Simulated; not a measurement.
a series on the AlB2 structure: TiB2, ZrB2, HfB2, a table of relaxed lattice constants and trends

With the DFT code, driven from Python.

Run as a notebook:

```python
import warnings

import dft as az
import numpy as np
from tabulate import tabulate
```

```python
FUNCTIONAL = "pbe"
CUTOFF_EV = 520
K_SPACING = 0.33
SMEARING = "fermi_dirac"
SMEARING_WIDTH = 0.05
```

```python
def alb2(a_site, b_site, a):
    return (
        az.Lattice.from_parameters(a, a, 1.1 * a, alpha=90, beta=90, gamma=120)
        .space_group(191)
        .atom(a_site, (0, 0, 0))
        .atom(b_site, (1 / 3, 2 / 3, 0.5))
    )
```

```python
def solve(name, crystal, relax=True):
    calc = (
        crystal.calculation()
        .functional(FUNCTIONAL)
        .basis(CUTOFF_EV)  # plane waves up to this kinetic energy
        .kpoints(spacing=K_SPACING)  # sampling of the Brillouin zone
        .occupations(SMEARING, width=SMEARING_WIDTH)
        .stress()
        .band_table()  # levels at the mesh points
    )
    if relax:
        calc = calc.relax(force_tolerance=0.03, cell=True)
    return calc.run()
```

```python
def bulk_modulus(name, outcome, step=0.02):
    # B = -V dP/dV from the pressures of two uniformly scaled cells, atoms held at their fractions
    pressure = []
    for factor in (1 - step, 1.0, 1 + step):
        cell = az.Crystal(lattice=az.Lattice.of(outcome.lattice.cell_ang * factor ** (1 / 3)))
        for site in outcome.report["lattice"]["sites"]:
            cell = cell.atom(site["symbol"], site["position_frac"])
        pressure.append(np.trace(solve(name, cell, relax=False).report["stress_gpa"]) / 3)
    slope, bend = (pressure[0] - pressure[2]) / (2 * step), abs(pressure[0] + pressure[2] - 2 * pressure[1])
    # a jump of mesh or basis between the cells shows as a kink: no modulus then
    return float(slope) if bend < 12 * step**2 * abs(slope) + 0.15 and abs(pressure[1]) < 1.5 else float("nan")
```

```python
def relaxed_twice(name, crystal):
    # the second pass draws mesh and plane waves anew for the relaxed cell
    first = solve(name, crystal)
    again = az.Crystal(lattice=az.Lattice.of(first.lattice.cell_ang))
    for site in first.report["lattice"]["sites"]:
        again = again.atom(site["symbol"], site["position_frac"])
    return solve(name, again)
```

```python
def volume_per_atom(outcome):
    return abs(np.linalg.det(outcome.lattice.cell_ang)) / len(outcome.lattice.sites)
```

```python
# rough a for each member; the cell is relaxed
warnings.simplefilter("ignore", az.DeckWarning)
```

```python
phases = {}
phases["TiB2"] = alb2("Ti", "B", 3.0)
phases["ZrB2"] = alb2("Zr", "B", 3.18)
phases["HfB2"] = alb2("Hf", "B", 3.18)

done = {}
for name, crystal in phases.items():
    try:
        done[name] = relaxed_twice(name, crystal)
    except az.NonConvergedError as error:
        print(name, "did not converge:", str(error)[:120])
```

    

```python
rows = [(name, float(np.linalg.norm(o.lattice.cell_ang[0])), volume_per_atom(o), bulk_modulus(name, o)) for name, o in done.items()]
print(tabulate(rows, headers=["compound", "a (A)", "V (A^3/atom)", "B (GPa)"], floatfmt=".4f", tablefmt="rst"))
```

    ==========  =======  ==============  =========
    compound      a (A)    V (A^3/atom)    B (GPa)
    ==========  =======  ==============  =========
    TiB2         3.0325          8.5550   255.7852
    ZrB2         3.1724         10.2828   239.3183
    HfB2         3.1464          9.9584   249.2806
    ==========  =======  ==============  =========

From smallest to largest: TiB2 (8.55 Å³), HfB2 (9.96 Å³) and ZrB2 (10.28 Å³). The largest is 20 % above the smallest.

Caveats:
- For the metals among these phases the mesh is modest: differences between phases can be off by up to 40 meV an atom.
- The bulk modulus is taken at fixed shape and positions, an upper value where these are free.
- Pressure is positive in compression.
- Spin-orbit coupling, which matters for elements this heavy, is left out.
- The cells are built on a prototype by substitution; a member may or may not take this structure in nature.
- It ran for 51 s on 1 thread of Arm Neoverse V1, with other jobs on the host, peak memory 0.43 GiB.

(Lines on the test bed's own set-up are left out of the output.)
